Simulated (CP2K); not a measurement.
# SnH2F (SMILES [F][SnH2]): UPBE0/TZV2P-MOLOPT-PBE0-GTH (core potential)

Aim: the vertical ionisation energy of SnH2F at UPBE0/TZV2P-MOLOPT-PBE0-GTH (core potential), from 2 runs. 

The results are computed with CP2K 2026.2.

5 further runs of the same task are left out: 5 set aside as unsound or not needed. Runs told in other sessions of the task aren't counted.

### 1 The structure to begin with

SnH2F has 4 atoms, charge 0, and is taken as a doublet. As SMILES, `[F][SnH2]`. The coordinates come from a PBE0-D4/def2-TZVP relaxation.

Bond lengths: F1–Sn2 1.932 Å, Sn2–H3 1.726 Å, Sn2–H4 1.726 Å. Angles: F1–Sn2–H3 103.3°, F1–Sn2–H4 103.3°, H3–Sn2–H4 113.3°.

### 2 A single-point energy at UPBE0/TZV2P-MOLOPT-PBE0-GTH (core potential)

molecule.inp reads:

```
&FORCE_EVAL
 METHOD QUICKSTEP
 &DFT
  BASIS_SET_FILE_NAME BASIS_MOLOPT_UZH
  BASIS_SET_FILE_NAME BASIS_ADMM_UZH
  POTENTIAL_FILE_NAME POTENTIAL_UZH
  MULTIPLICITY 2
  UKS T
  &QS
   METHOD GPW
   EPS_DEFAULT 1.0E-10
  &END
  &MGRID
   CUTOFF 400
   REL_CUTOFF 50
   NGRIDS 4
  &END
  &POISSON
   PERIODIC NONE
   POISSON_SOLVER MULTIPOLE
  &END
  &SCF
   SCF_GUESS ATOMIC
   EPS_SCF 1.0E-06
   MAX_SCF 80
   ADDED_MOS 10
   &DIAGONALIZATION
    ALGORITHM STANDARD
   &END
   &MIXING
    METHOD DIRECT_P_MIXING
    ALPHA 0.4
   &END
  &END
  &XC
   &XC_FUNCTIONAL
    &PBE
     SCALE_X 0.75
     SCALE_C 1.0
    &END
   &END
   &HF
    FRACTION 0.25
    &SCREENING
     EPS_SCHWARZ 1.0E-09
    &END
    &MEMORY
     MAX_MEMORY 1050
    &END
   &END
  &END
  &AUXILIARY_DENSITY_MATRIX_METHOD
   ADMM_TYPE ADMMS
   EXCH_CORRECTION_FUNC PBEX
  &END
  &PRINT
   &MOMENTS
    PERIODIC F
    REFERENCE COM
    MAX_MOMENT 1
   &END
   &MO ON
    ENERGIES T
    OCCUPATION_NUMBERS T
    NDIGITS 6
    &EACH
     QS_SCF 0
    &END
    ADD_LAST NUMERIC
   &END
   &HIRSHFELD OFF
   &END
  &END
 &END
 &SUBSYS
  &CELL
   ABC 9.7 9.5 8.4
   PERIODIC NONE
  &END
  &COORD
   F     -1.552600    -0.190000     0.640700
   Sn     0.028300    -0.242200    -0.468300
   H      1.184100    -1.054400     0.524100
   H      0.395700     1.426200    -0.716700
  &END
  &TOPOLOGY
   &CENTER_COORDINATES
   &END
  &END
  &KIND F
   BASIS_SET ORB TZV2P-MOLOPT-PBE0-GTH-q7
   BASIS_SET AUX_FIT admm-tzp-q7
   POTENTIAL GTH-PBE0-q7
  &END
  &KIND Sn
   BASIS_SET ORB TZV2P-MOLOPT-PBE0-GTH-q4
   BASIS_SET AUX_FIT admm-tzp-q4
   POTENTIAL GTH-PBE0-q4
  &END
  &KIND H
   BASIS_SET ORB TZV2P-MOLOPT-PBE0-GTH-q1
   BASIS_SET AUX_FIT admm-tzp-q1
   POTENTIAL GTH-PBE0-q1
  &END
 &END
&END

&GLOBAL
 PROJECT_NAME molecule
 RUN_TYPE ENERGY
 PRINT_LEVEL MEDIUM
&END
```

On the command line:

```console
$ OMP_NUM_THREADS=1 cp2k.psmp molecule.inp > molecule.out
```

The log of the run:

```text
CP2K| version string:                                       CP2K version 2026.2
[...]
 GLOBAL| Method name                                                        CP2K
[...]
 GLOBAL| Run type                                                         ENERGY
[...]
 DFT| Spin unrestricted (spin-polarized) Kohn-Sham calculation               UKS
 DFT| Multiplicity                                                             2
[...]
 DFT| Charge                                                                   0
[...]
 FUNCTIONAL| PBE:
 QS| Method:                                                                 GPW
[...]
 QS| Density cutoff [a.u.]:                                                200.0
[...]
 QS| Relative density cutoff [a.u.]:                                        25.0
[...]
                             - Atoms:                                          4
[...]
                             - Spherical basis functions:                     86
[...]
 Number of electrons:                                                          7
[...]
     1 P_Mix/Diag. 0.40E+00   10.4     1.34216621       -27.8714442762 -2.79E+01
[...]
    19 DIIS/Diag.  0.75E-06    8.9     0.00000052       -28.8118823730 -2.07E-12
  *** SCF run converged in    19 steps ***
[...]
  Overlap energy of the core charge distribution:               0.00000076424373
  Self energy of the core charge distribution:                -75.90003000513292
  Core Hamiltonian energy:                                     20.64813623083542
  Hartree energy:                                              32.76410289075409
  Exchange-correlation energy:                                 -4.86688398962920
  Hartree-Fock Exchange energy:                                -1.45720826410051
  Total energy:                                               -28.81188237302938
[...]
  Ideal and single determinant S**2 :                    0.750000       0.752558
[...]
                     Mulliken Population Analysis
 #  Atom  Element  Kind  Atomic population (alpha,beta) Net charge  Spin moment
       1     F        1         3.804220     3.769795    -0.574015     0.034425
       2     Sn       2         2.040754     1.279286     0.679960     0.761468
       3     H        3         0.577156     0.474767    -0.051923     0.102389
       4     H        3         0.577870     0.476151    -0.054022     0.101719
 # Total charge and spin        7.000000     6.000000     0.000000     1.000000
[...]
  Dipole moment [Debye]
    X=  0.2161604E+01 Y= -0.2256015E+00 Z= -0.1822752E+01  Total=      2.8365211
 ENERGY| Total FORCE_EVAL ( QS ) energy [hartree]            -28.811882373029384
[...]
```

It took 3 min on 1 thread of Intel Xeon 6975P-C (Granite Rapids), shared host; peak memory 1.1 GiB.

### 3 The singlet cation, same level

gas.inp reads:

```
&GLOBAL
 PROJECT_NAME gas
 RUN_TYPE ENERGY
 PRINT_LEVEL MEDIUM
&END GLOBAL
&FORCE_EVAL
 METHOD QUICKSTEP
 &DFT
  BASIS_SET_FILE_NAME BASIS_MOLOPT_UZH
  BASIS_SET_FILE_NAME BASIS_ADMM_UZH
  POTENTIAL_FILE_NAME POTENTIAL_UZH
  CHARGE 1
  MULTIPLICITY 1
  ! Quickstep
  &QS
   METHOD GPW
   EPS_DEFAULT 1.0E-10
  &END QS
  ! real-space grids
  &MGRID
   CUTOFF 400
   REL_CUTOFF 50
   NGRIDS 4
  &END MGRID
  ! no periodic images
  &POISSON
   PERIODIC NONE
   POISSON_SOLVER MULTIPOLE
  &END POISSON
  ! self-consistent field
  &SCF
   SCF_GUESS ATOMIC
   EPS_SCF 1.0E-06
   MAX_SCF 40
   &OT ON
    MINIMIZER DIIS
    PRECONDITIONER FULL_ALL
   &END OT
   &OUTER_SCF
    EPS_SCF 1.0E-06
    MAX_SCF 10
   &END OUTER_SCF
  &END SCF
  &XC
   &XC_FUNCTIONAL
    &PBE
     SCALE_X 0.75
     SCALE_C 1.0
    &END PBE
   &END XC_FUNCTIONAL
   &HF
    FRACTION 0.25
    &SCREENING
     EPS_SCHWARZ 1.0E-09
     SCREEN_ON_INITIAL_P F
    &END SCREENING
    &INTERACTION_POTENTIAL
     POTENTIAL_TYPE COULOMB
    &END INTERACTION_POTENTIAL
    &MEMORY
     MAX_MEMORY 1050
    &END MEMORY
   &END HF
  &END XC
  &AUXILIARY_DENSITY_MATRIX_METHOD
   ADMM_TYPE ADMMS
   EXCH_CORRECTION_FUNC PBEX
  &END AUXILIARY_DENSITY_MATRIX_METHOD
  &PRINT
   &MOMENTS
    PERIODIC F
    REFERENCE COM
    MAX_MOMENT 1
   &END MOMENTS
   &MO_CUBES
    NLUMO 1
    NHOMO -1
    WRITE_CUBE F
   &END MO_CUBES
   &HIRSHFELD OFF
   &END HIRSHFELD
  &END PRINT
 &END DFT
 ! atoms, cell and kinds
 &SUBSYS
  &CELL
   ABC [angstrom] 9.7 9.5 8.4
   PERIODIC NONE
  &END CELL
  &COORD
   UNIT bohr
   F     -2.9339888    -0.3590480     1.2107475
   Sn     0.0534792    -0.4576917    -0.8849587
   H      2.2376247    -1.9925272     0.9904055
   H      0.7477646     2.6951274    -1.3543667
  &END COORD
  &TOPOLOGY
   &CENTER_COORDINATES
   &END CENTER_COORDINATES
  &END TOPOLOGY
  &KIND F
   BASIS_SET ORB TZV2P-MOLOPT-PBE0-GTH-q7
   BASIS_SET AUX_FIT admm-tzp-q7
   POTENTIAL GTH-PBE0-q7
  &END KIND
  &KIND Sn
   BASIS_SET ORB TZV2P-MOLOPT-PBE0-GTH-q4
   BASIS_SET AUX_FIT admm-tzp-q4
   POTENTIAL GTH-PBE0-q4
  &END KIND
  &KIND H
   BASIS_SET ORB TZV2P-MOLOPT-PBE0-GTH-q1
   BASIS_SET AUX_FIT admm-tzp-q1
   POTENTIAL GTH-PBE0-q1
  &END KIND
 &END SUBSYS
&END FORCE_EVAL
```

On the command line:

```console
$ OMP_NUM_THREADS=1 cp2k.psmp gas.inp > gas.out
```

The log of the run:

```text
CP2K| version string:                                       CP2K version 2026.2
[...]
 GLOBAL| Method name                                                        CP2K
[...]
 GLOBAL| Run type                                                         ENERGY
[...]
 DFT| Spin restricted Kohn-Sham (RKS) calculation                            RKS
 DFT| Multiplicity                                                             1
[...]
 DFT| Charge                                                                   1
[...]
 FUNCTIONAL| PBE:
 QS| Method:                                                                 GPW
[...]
 QS| Density cutoff [a.u.]:                                                200.0
[...]
 QS| Relative density cutoff [a.u.]:                                        25.0
[...]
                             - Atoms:                                          4
[...]
                             - Spherical basis functions:                     86
[...]
 Number of electrons:                                                         12
[...]
     1 OT DIIS     0.15E+00    4.0     0.12030040       -27.7063388530 -2.77E+01
[...]
    18 OT DIIS     0.15E+00    2.1     0.00000032       -28.4749036896 -5.57E-11
  *** SCF run converged in    18 steps ***
[...]
  Overlap energy of the core charge distribution:               0.00000076424376
  Self energy of the core charge distribution:                -75.90003000513292
  Core Hamiltonian energy:                                     20.27645564527064
  Hartree energy:                                              33.16823177598420
  Exchange-correlation energy:                                 -4.63738846528969
  Hartree-Fock Exchange energy:                                -1.38217340464603
  Total energy:                                               -28.47490368957002
[...]
                     Mulliken Population Analysis
 #  Atom  Element  Kind  Atomic population                           Net charge
       1     F        1          7.434389                             -0.434389
       2     Sn       2          2.738255                              1.261745
       3     H        3          0.913556                              0.086444
       4     H        3          0.913800                              0.086200
 # Total charge                             12.000000                  1.000000
[...]
  Dipole moment [Debye]
    X=  0.3112944E+01 Y= -0.4717674E+00 Z= -0.2947494E+01  Total=      4.3128542
[...]
 HOMO - LUMO gap [eV] :    4.590857
 ENERGY| Total FORCE_EVAL ( QS ) energy [hartree]            -28.474903689570016
[...]
```

Run time: 48 s. Hardware: 1 thread of Intel Xeon 6975P-C (Granite Rapids), shared host; peak memory 0.83 GiB.

### 4 Outcome

Level: UPBE0/TZV2P-MOLOPT-PBE0-GTH (core potential).

```
                                          quantity         value
                       doublet SnH2F: total energy  -28.81188 Eh
                      doublet SnH2F: dipole moment        2.84 D
 doublet SnH2F: HOMO energy (highest over α and β)      -6.77 eV
  doublet SnH2F: LUMO energy (lowest over α and β)      -3.29 eV
                               doublet SnH2F: ⟨S²⟩         0.753
                      singlet cation: total energy  -28.47490 Eh
                       singlet cation: HOMO energy     -15.99 eV
                       singlet cation: LUMO energy     -11.40 eV
                     singlet cation: HOMO–LUMO gap       4.59 eV
vertical ionisation energy (to the singlet cation)      9.170 eV
```

What this shows: The vertical ionisation energy comes to 9.17 eV (885 kJ/mol).
